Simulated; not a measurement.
# Mn2O3: a trial structure relaxed, part 2 of 3

Aim: relax Mn2O3 from this start, A-type sesquioxide type (P-3m1, No. 164), and see where it ends.

DFT PBE, scalar-relativistic, plane waves, PAW.

**4. Relaxing cell and atoms**

Input file input.yaml:

```yaml
crystal:
  lattice:
    - [3.0625441023, 0.0, 0.0]
    - [-1.5312720511, 2.6522409928, 0.0]
    - [0.0, 0.0, 7.19398962]
  atoms:
    - { symbol: Mn, position: [0.3333333333, 0.6666666667, 0.1875070476], spin: 3.57 }
    - { symbol: Mn, position: [0.6666666667, 0.3333333333, 0.8124929524], spin: 3.57 }
    - { symbol: O, position: [0.0, 0.0, 0.0] }
    - { symbol: O, position: [0.3333333333, 0.6666666667, 0.7075280375] }
    - { symbol: O, position: [0.6666666667, 0.3333333333, 0.2924719625] }
basis:
  ecutwfc: 420
kpoints:
  mp_grid: { grid: [12, 12, 6] }
hamiltonian:
  xc: pbe
scf:
  occupations: { method: gaussian, width: 0.1 }
output:
  forces: true
  stress: true
  eigenvalues: true
  populations: true
magnetization:
  spin_polarized: true
relax:
  adjacent_minimum: "off"
  f_tol: 0.01
  max_steps: 80
  cell: { stress_tol: 0.05 }
```

Launch:

```bash
$ dft run input.yaml --threads 1 --pin off --max-ram 2560MiB --backend cpu --events-out ev --progress --plain --runs-dir out
```

What it wrote:

```text
Warning: RAYON_NUM_THREADS=1 ignored (pool sized by the plan → 1); use --threads N
Engine: dft, aarch64-unknown-linux-gnu
Pseudopotentials: kind: paw
Pseudopotential: Mn, paw, valence charge 15, recommended cutoff 420 eV (normal), Mn.paw
Pseudopotential: O, paw, valence charge 6, recommended cutoff 420 eV (normal), O.paw
Functional definition: PBE
  parameter kappa = 0.804
  parameter beta = 0.06672455060314922
  exchange = pbe_x(kappa = kappa, mu = beta*pi^2/3)
  correlation = pbe_c(beta = beta)
Crystal: 5 atoms, lattice volume = 58.434 Å³
Basis set: ecut = 420 eV, 1129 PW (Γ), exchange–correlation on 48×48×100 points (8 copies of the dense FFT grid, shifted against one another)
Bands: 34, of which v1, the nominal top of the filled ones, is band 24 counted from 1 (23 counted from 0)
Symmetry: 12 space group operations
Space group: P-3m1 (ITA 164), of the structure as read, at distance tolerance 3.9e-5 Å
Magnetic group: BNS 164.85 (UNI 1315), of the structure as read, at distance tolerance 3.9e-5 Å
k-points: 100 of 864
Non-local potential: Mn, projectors of the file, l = 0: 3, l = 1: 2, l = 2: 3, l = 3: 1
Non-local potential: O, projectors of the file, l = 0: 2, l = 1: 2, l = 2: 1
PAW form: soft (Blöchl's): semilocal exchange-correlation on the pseudo side does not see the compensation charge
PAW one-centre angular grid: Mn, 590 points (default); XC on 64 Gauss nodes
PAW one-centre angular grid: O, 110 points (default); XC on 64 Gauss nodes
Initial density: superposition of atomic densities (chi_scale 0.1, normalization cell, long waves kept (reshape's long-wave potential 0.59 eV rms))
Starting moments: Σ|m| = 7.14 μB on 2 of 5 sites
Initial wavefunctions: pseudopotential atomic-orbital guess
Functional: x = pbe(κ = 0.804, μ = 0.2195149727645171), c = pbe(β = 0.06672455060314922)
SCF iter   1: F=—  HF=-9499.769781 eV  |F-HF|=—  |Δ(HF+E_count)|=         —  Δρ=1.03e-1 (↑1.03e-1 ↓4.67e-2)  dr2=1.13e1  dr2_m=8.62e-1  M=7.470 μB ∫|m|=7.579 μB  β_m=0.30  ethr=3.10e-3  ⟨swp⟩=6.1  Hψ=25365  notcnv=0
Mixer restart at iter 1: flushing history
preconditioner: auto → Kerker (q_TF=auto, 2.640 Å⁻¹)  [metal: Δε(μ)=0.005 eV  Ē_g=10.887 eV  σ=0.100 eV  W_gap=0.03  n_scr=24 (ndim 8)  ℏωp=27.5 eV  f_vac=0.110  D(μ)=4.63/eV (n_scr^D=50)]
spin=Collinear: Kerker preconditioning applied to the charge; magnetization (m = ρ↑ − ρ↓) channel mixes plain (no charge-response kernel on spin).
SCF iter   2: F=—  HF=-9499.958660 eV  |F-HF|=—  |Δ(HF+E_count)|=   1.89e-1  Δρ=5.20e-2 (↑5.20e-2 ↓2.18e-2)  dr2=2.74e0  dr2_m=4.33e-1  M=7.710 μB ∫|m|=7.763 μB  β_m=0.41  ethr=3.10e-3  ⟨swp⟩=3.5  Hψ=15491  notcnv=0  defer=419
SCF iter   3: F=—  HF=-9500.014420 eV  |F-HF|=—  |Δ(HF+E_count)|=   5.58e-2  Δρ=2.43e-2 (↑2.43e-2 ↓1.52e-2)  dr2=1.09e0  dr2_m=1.32e-1  M=7.929 μB ∫|m|=7.961 μB  β_m=0.62  ethr=3.10e-3  ⟨swp⟩=2.3  Hψ=10041  notcnv=0  defer=413
SCF iter   4: F=—  HF=-9499.866233 eV  |F-HF|=—  |Δ(HF+E_count)|=   1.48e-1  Δρ=9.40e-3 (↑9.40e-3 ↓6.60e-3)  dr2=2.76e-1  dr2_m=6.62e-3  M=8.000 μB ∫|m|=8.041 μB  β_m=0.77  ethr=2.26e-3  ⟨swp⟩=3.0  Hψ=11221  notcnv=0  defer=410
SCF iter   5: F=—  HF=-9499.859338 eV  |F-HF|=—  |Δ(HF+E_count)|=         —  Δρ=4.43e-3 (↑4.29e-3 ↓4.43e-3)  dr2=1.73e-1  dr2_m=5.60e-4  M=8.000 μB ∫|m|=8.048 μB  β_m=0.77  ethr=5.75e-4  ⟨swp⟩=2.5  Hψ=10943  notcnv=0  defer=398
Mixer restart at iter 5: flushing history
SCF iter   6: F=—  HF=-9499.853144 eV  |F-HF|=—  |Δ(HF+E_count)|=   6.19e-3  Δρ=2.42e-3 (↑2.42e-3 ↓2.34e-3)  dr2=1.06e-1  dr2_m=2.81e-4  M=8.000 μB ∫|m|=8.049 μB  β_m=0.89  ethr=3.60e-4  ⟨swp⟩=2.0  Hψ=8460  notcnv=0  defer=398
SCF iter   7: F=—  HF=-9499.842550 eV  |F-HF|=—  |Δ(HF+E_count)|=   1.06e-2  Δρ=1.86e-3 (↑1.86e-3 ↓1.44e-3)  dr2=3.65e-2  dr2_m=1.46e-4  M=8.000 μB ∫|m|=8.048 μB  β_m=0.94  ethr=2.21e-4  ⟨swp⟩=2.0  Hψ=8489  notcnv=0  defer=395
SCF iter   8: F=—  HF=-9499.839982 eV  |F-HF|=—  |Δ(HF+E_count)|=   2.57e-3  Δρ=1.67e-3 (↑1.67e-3 ↓7.82e-4)  dr2=3.68e-3  dr2_m=1.55e-4  M=8.000 μB ∫|m|=8.048 μB  β_m=0.81  ethr=7.61e-5  ⟨swp⟩=2.0  Hψ=11127  notcnv=0  defer=395
SCF iter   9: F=—  HF=-9499.839011 eV  |F-HF|=—  |Δ(HF+E_count)|=   9.71e-4  Δρ=6.93e-4 (↑6.93e-4 ↓3.45e-4)  dr2=4.06e-4  dr2_m=3.41e-5  M=8.000 μB ∫|m|=8.046 μB  β_m=0.90  ethr=7.66e-6  ⟨swp⟩=2.2  Hψ=12575  notcnv=0  defer=394
SCF iter  10: F=—  HF=-9499.839163 eV  |F-HF|=—  |Δ(HF+E_count)|=   1.51e-4  Δρ=1.82e-4 (↑1.82e-4 ↓1.64e-4)  dr2=4.98e-5  dr2_m=4.42e-7  M=8.000 μB ∫|m|=8.047 μB  β_m=0.95  ethr=8.47e-7  ⟨swp⟩=2.3  Hψ=10105  notcnv=0  defer=394
SCF iter  11: F=—  HF=-9499.839206 eV  |F-HF|=—  |Δ(HF+E_count)|=   4.34e-5  Δρ=7.29e-5 (↑7.29e-5 ↓5.31e-5)  dr2=6.45e-6  dr2_m=1.52e-7  M=8.000 μB ∫|m|=8.047 μB  β_m=0.97  ethr=1.04e-7  ⟨swp⟩=2.2  Hψ=10121  notcnv=0  defer=394
SCF iter  12: F=—  HF=-9499.839212 eV  |F-HF|=—  |Δ(HF+E_count)|=   5.57e-6  Δρ=2.66e-5 (↑2.66e-5 ↓2.44e-5)  dr2=1.44e-6  dr2_m=2.14e-8  M=8.000 μB ∫|m|=8.047 μB  β_m=0.98  ethr=1.34e-8  ⟨swp⟩=2.0  Hψ=9983  notcnv=0  defer=394
SCF iter  13: F=—  HF=-9499.839213 eV  |F-HF|=—  |Δ(HF+E_count)|=   1.00e-6  Δρ=6.38e-6 (↑6.23e-6 ↓6.38e-6)  dr2=7.80e-8  dr2_m=3.70e-10  M=8.000 μB ∫|m|=8.047 μB  β_m=0.99  ethr=3.01e-9  ⟨swp⟩=2.0  Hψ=9824  notcnv=0  defer=394
SCF iter  14: F=-9499.839213 eV  HF=-9499.839213 eV  |F-HF|=7.06e-8  |Δ(HF+E_count)|=   7.72e-8  Δρ=6.23e-6 (↑6.23e-6 ↓5.81e-6)  dr2=9.44e-8  dr2_m=9.36e-10  M=8.000 μB ∫|m|=8.047 μB  ethr=1.63e-10  ⟨swp⟩=7.5  Hψ=28122  notcnv=0
SCF 1 converged in 14 iterations: F = -9499.839213 eV  dr2 = 9.44e-8
relax step   1: F+E_penalty+E_count = -9499.83921269 eV  Δ(F+E_penalty+E_count) = +0.000e0 eV  max|allowed force component| = 4.741e-2 eV/Å  Δτ_max = 0.0000 Å  P = +0.129 GPa  Ω = 58.434 Å³  (14 SCF iters, dr2 threshold 1.00e-7 eV, accepted)
[... from here on, the SCF cycles and remarks between the steps are left out ...]
relax step   2: F+E_penalty+E_count = -9499.83950651 eV  Δ(F+E_penalty+E_count) = -2.938e-4 eV  max|allowed force component| = 2.272e-2 eV/Å  Δτ_max = 0.0025 Å  P = +0.044 GPa  Ω = 58.592 Å³  energy of the carried Pulay correction = -6.276e-4 eV  (6 SCF iters, dr2 threshold 5.00e-7 eV, accepted)
relax step   3: F+E_penalty+E_count = -9499.83860472 eV  Δ(F+E_penalty+E_count) = +9.018e-4 eV  max|allowed force component| = 8.920e-3 eV/Å  Δτ_max = 0.0096 Å  P = -0.010 GPa  Ω = 58.865 Å³  energy of the carried Pulay correction = -1.713e-3 eV  (8 SCF iters, dr2 threshold 3.22e-8 eV, accepted)
relax step   4: F+E_penalty+E_count = -9499.84060891 eV  Δ(F+E_penalty+E_count) = -2.004e-3 eV  max|allowed force component| = 8.886e-3 eV/Å  Δτ_max = 0.0000 Å  P = +0.048 GPa  Ω = 58.865 Å³  stress off target by 1.46e-1 GPa  SCF on the basis re-selected at this cell (its energy is not comparable with the rows above)  (10 SCF iters)
relax step   5: F+E_penalty+E_count = -9499.83924854 eV  Δ(F+E_penalty+E_count) = +1.360e-3 eV  max|allowed force component| = 5.221e-3 eV/Å  Δτ_max = 0.0142 Å  P = +0.029 GPa  Ω = 59.262 Å³  energy of the carried Pulay correction = -1.684e-3 eV  (9 SCF iters, dr2 threshold 5.34e-8 eV, accepted)
relax step   6: F+E_penalty+E_count = -9499.83872091 eV  Δ(F+E_penalty+E_count) = +5.276e-4 eV  max|allowed force component| = 2.310e-2 eV/Å  Δτ_max = 0.0031 Å  P = -0.057 GPa  Ω = 59.382 Å³  energy of the carried Pulay correction = -2.196e-3 eV  (8 SCF iters, dr2 threshold 6.48e-9 eV, rejected (line search))
relax step   7: F+E_penalty+E_count = -9499.83905613 eV  Δ(F+E_penalty+E_count) = +1.924e-4 eV  max|allowed force component| = 9.421e-4 eV/Å  Δτ_max = 0.0015 Å  P = +0.010 GPa  Ω = 59.310 Å³  energy of the carried Pulay correction = -1.891e-3 eV  (10 SCF iters, accepted)
relax step   8: F+E_penalty+E_count = -9499.83858877 eV  Δ(F+E_penalty+E_count) = +4.674e-4 eV  max|allowed force component| = 7.693e-5 eV/Å  Δτ_max = 0.0040 Å  P = +0.002 GPa  Ω = 59.421 Å³  energy of the carried Pulay correction = -2.372e-3 eV  (11 SCF iters, accepted)
relax step   9: F+E_penalty+E_count = -9499.84108366 eV  Δ(F+E_penalty+E_count) = -2.495e-3 eV  max|allowed force component| = 2.549e-4 eV/Å  Δτ_max = 0.0000 Å  P = +0.035 GPa  Ω = 59.421 Å³  stress off target by 1.01e-1 GPa  SCF on the basis re-selected at this cell (its energy is not comparable with the rows above)  (10 SCF iters)
relax step  10: F+E_penalty+E_count = -9499.83992346 eV  Δ(F+E_penalty+E_count) = +1.160e-3 eV  max|allowed force component| = 1.251e-3 eV/Å  Δτ_max = 0.0102 Å  P = +0.017 GPa  Ω = 59.724 Å³  energy of the carried Pulay correction = -1.283e-3 eV  (9 SCF iters, dr2 threshold 2.57e-8 eV, accepted)
relax step  11: F+E_penalty+E_count = -9499.83947536 eV  Δ(F+E_penalty+E_count) = +4.481e-4 eV  max|allowed force component| = 1.416e-3 eV/Å  Δτ_max = 0.0040 Å  P = +0.003 GPa  Ω = 59.831 Å³  energy of the carried Pulay correction = -1.738e-3 eV  (10 SCF iters, accepted)
relax step  12: F+E_penalty+E_count = -9499.84140697 eV  Δ(F+E_penalty+E_count) = -1.932e-3 eV  max|allowed force component| = 1.313e-3 eV/Å  Δτ_max = 0.0000 Å  P = +0.013 GPa  Ω = 59.831 Å³  stress off target by 7.42e-2 GPa  SCF on the basis re-selected at this cell (its energy is not comparable with the rows above)  (9 SCF iters)
relax step  13: F+E_penalty+E_count = -9499.84091797 eV  Δ(F+E_penalty+E_count) = +4.890e-4 eV  max|allowed force component| = 1.995e-3 eV/Å  Δτ_max = 0.0038 Å  P = -0.009 GPa  Ω = 59.956 Å³  energy of the carried Pulay correction = -5.216e-4 eV  (8 SCF iters, dr2 threshold 1.38e-8 eV, accepted)
relax step  14: F+E_penalty+E_count = -9499.84054800 eV  Δ(F+E_penalty+E_count) = +3.700e-4 eV  max|allowed force component| = 5.751e-4 eV/Å  Δτ_max = 0.0033 Å  P = -0.004 GPa  Ω = 60.046 Å³  energy of the carried Pulay correction = -8.981e-4 eV  (10 SCF iters, accepted)
relax step  15: F+E_penalty+E_count = -9499.84143309 eV  Δ(F+E_penalty+E_count) = -8.851e-4 eV  max|allowed force component| = 6.355e-4 eV/Å  Δτ_max = 0.0000 Å  P = +0.000 GPa  Ω = 60.046 Å³  stress off target by 2.55e-2 GPa  SCF on the basis re-selected at this cell (its energy is not comparable with the rows above)  (8 SCF iters)
basis re-selected at this cell: Δ(F+E_penalty+E_count) = -8.851e-4 eV, ΔP = +0.004 GPa vs the last step (what re-selecting the basis moved, of the pressure what is left beyond the Pulay correction that the steps carried, after the strain that the cell walked since its last selection, with what the two solves' SCF thresholds leave and, on support functions, any second-order correction that the steps lacked; it is no measure of the basis error at this ecutwfc). This SCF's stress stands 2.55e-2 GPa from its target on what of the cell is left free (relax.cell.stress_tol is 5.00e-2 GPa) and its largest allowed force component is 6.35e-4 eV/Å (relax.f_tol is 1.00e-2 eV/Å): within both
SCF converged after 8 iterations
Magnetization: 8.0000 μB (28.0000 up, 20.0000 down)
Absolute magnetization: 8.0503 μB (∫|ρ↑−ρ↓|, with the PAW one-centre terms)
Spin contamination: 0.0980 ħ² per cell (⟨S²⟩ above its minimum at these occupations)
Per-site moments (μB) at R_I (Å): [(3.2507262086608617, 0.7932211112836327), (3.2507262086608613, 0.7932211112836323), (0.06548171437039466, 0.9174114713562733), (0.09693591619878321, 0.7932211112836323), (0.09693591619878292, 0.7932211112836327)]
Free energy (F): -9499.841433 eV
Harris-Foulkes:  -9499.841433 eV  (|F-HF|=1.82e-12)
Internal energy: -9499.825796 eV  (E = F + TS)
E sigma→0 (E₀):  -9499.833615 eV
Entropy (-TS):   -0.015637 eV (-3.127 meV/atom)
Fermi energy:    9.366002 eV
--- Per-component energies (eV) ---
  E_band       = -684.064823
  E_kinetic    = 1118.802691
  E_local      = -7022.751500  (includes V_loc(G=0)·N_el)
  E_nonlocal   = 637.144046
  E_hartree    = 2927.614133
  E_xc         = -444.152913
  E_vxc        = -567.323859  (∫ρ·V_xc dr)
  E_paw        = -3076.214271  (= ΣΔE_a)
  E_vpaw       = -705.171781  (= ΣTr[D̂ρ^β])
  E_aug_tail   = 0.007166  (compensation charges beyond the density's cutoff)
  E_ewald      = -3640.275150
  E_smearing   = -0.015637  (= −TS)
  E_closure    = -0.000000  (closes the sum)
  Σ components = -9499.841433   (vs F -9499.841433, Δ=0.00e0)
--- Forces (eV/Å), atoms counted from 1 ---
  atom   1  Mn     0.00000000    -0.00000000     0.00056788
  atom   2  Mn    -0.00000000     0.00000000    -0.00056788
  atom   3  O      0.00000000     0.00000000     0.00000000
  atom   4  O     -0.00000000     0.00000000     0.00063548
  atom   5  O      0.00000000    -0.00000000    -0.00063548
  max |Σ_I F_I| component: 1.85e-17 eV/Å
--- Stress (GPa, compression-positive) ---
       -0.012437      -0.000000      -0.000000
        0.000000      -0.012437       0.000000
       -0.000000       0.000000       0.025493
  P = ⅓ Tr σ = 0.0002 GPa (0.002 kbar)
--- Band table (eV; the first three rows and the last of 200) ---
  k-point 0 ↑: bands = ["-72.9390", "-72.9369", "-41.6736", "-41.6499", "-41.6259", "-41.6259", "-41.6236", "-41.6236", "-10.9865", "-9.9944", "-9.3543", "2.3365", "2.7200", "2.7200", "3.2444", "3.2444", "3.5726", "5.7011", "5.8489", "5.8489", "6.0822", "6.0822", "6.5964", "6.5964", "7.3219", "8.3214", "9.8579", "9.8579", "10.4761", "10.4761", "12.3659", "15.2512", "15.6841", "19.2843"]
[... 3 lines left out ...]
--- Relaxed structure (11 steps of the walk, 10 accepted, 4 SCFs on fresh bases) ---
  F+E_penalty+E_count = -9499.84143309 eV   max|allowed force component| = 6.355e-4 eV/Å   (the final SCF, on the basis selected at the relaxed cell)
  cell:  # Å, volume = 60.0461 Å³
    - [3.0562430939028453, -2.8808135505399423e-11, 1.0538445086452009e-32]
    - [-1.5281215469264742, 2.6467841594750183, 4.910403367597328e-33]
    - [2.4755060508929457e-32, 2.7611413644575156e-32, 7.422978557660464]
  atoms:
    - { symbol: Mn, position: [0.3333333333333333, 0.6666666666666666, 0.18237885462066628] }
    - { symbol: Mn, position: [0.6666666666666666, 0.33333333333333326, 0.8176211453793338] }
    - { symbol: O, position: [6.62092353830118e-34, -4.5157573817427335e-34, 4.521283306294948e-20] }
    - { symbol: O, position: [0.3333333333333333, 0.6666666666666666, 0.7146499401418508] }
    - { symbol: O, position: [0.6666666666666666, 0.33333333333333326, 0.2853500598581496] }
--- Löwdin populations: 5 sites ---
  site symbol       q [e]    m [muB]
     0     Mn     13.6617     3.7558
     1     Mn     13.6617     3.7558
     2      O      6.9161     0.0857
     3      O      6.7635     0.1700
     4      O      6.7635     0.1700
  spilling = 0.004863 (of n_electrons = 48.000000)
```

Wall time 6 min (1 thread of Arm Neoverse V2, shared host); peak memory 0.56 GiB.

The steps of the relaxation:

```
step  energy from step 1 (eV/cell)  largest force component (eV/Å)  pressure (GPa)  volume (Å³)
   1                        0.0000                          0.0474            0.13        58.43
   2                       -0.0003                          0.0227            0.04        58.59
   3                        0.0006                          0.0089           -0.01        58.87
   4                       -0.0014                          0.0089            0.05        58.87
   5                        0.0000                          0.0052            0.03        59.26
   6                        0.0005                          0.0231           -0.06        59.38
   7                        0.0002                          0.0009            0.01        59.31
   8                        0.0006                          0.0001            0.00        59.42
   9                       -0.0019                          0.0003            0.03        59.42
  10                       -0.0007                          0.0013            0.02        59.72
  11                       -0.0003                          0.0014            0.00        59.83
  12                       -0.0022                          0.0013            0.01        59.83
  13                       -0.0017                          0.0020           -0.01        59.96
  14                       -0.0013                          0.0006            0.00        60.05
  15                       -0.0022                          0.0006            0.00        60.05
```

Step 1 is the start. Steps 4, 9, 12, 15 each repeat the geometry before them on a plane-wave basis chosen anew, so the energy can jump there without any move. Step 6 was tried and not accepted. The walk judges its steps with a correction for the finite basis (Pulay term) that this column leaves out, so accepted steps can climb here and lower ones be refused.

|  | before | after | change |
| --- | --- | --- | --- |
| a (Å) | 3.063 | 3.056 | -0.2 % |
| b (Å) | 3.063 | 3.056 | -0.2 % |
| c (Å) | 7.194 | 7.423 | +3.2 % |
| volume (Å³/atom) | 11.69 | 12.01 | +2.8 % |
| shortest distance (Å) | 1.923 | 1.923 | 0.0 % |
| space group (0.01 Å) | P-3m1 | P-3m1 | same |

Forces and stress were held to the start's 12 operations: a distortion of lower symmetry was not tested.

Site by site:

| atom | moment in the atom's sphere (μB) | Löwdin electrons |
| --- | --- | --- |
| Mn1 | 3.25 | 13.66 |
| Mn2 | 3.25 | 13.66 |
| O3 | 0.07 | 6.92 |
| O4 | 0.10 | 6.76 |
| O5 | 0.10 | 6.76 |

The Löwdin counts miss 0.23 of the 48 electrons, which the atomic orbitals do not span, so they are no charges.

(Part 2 of 3 ends here.)
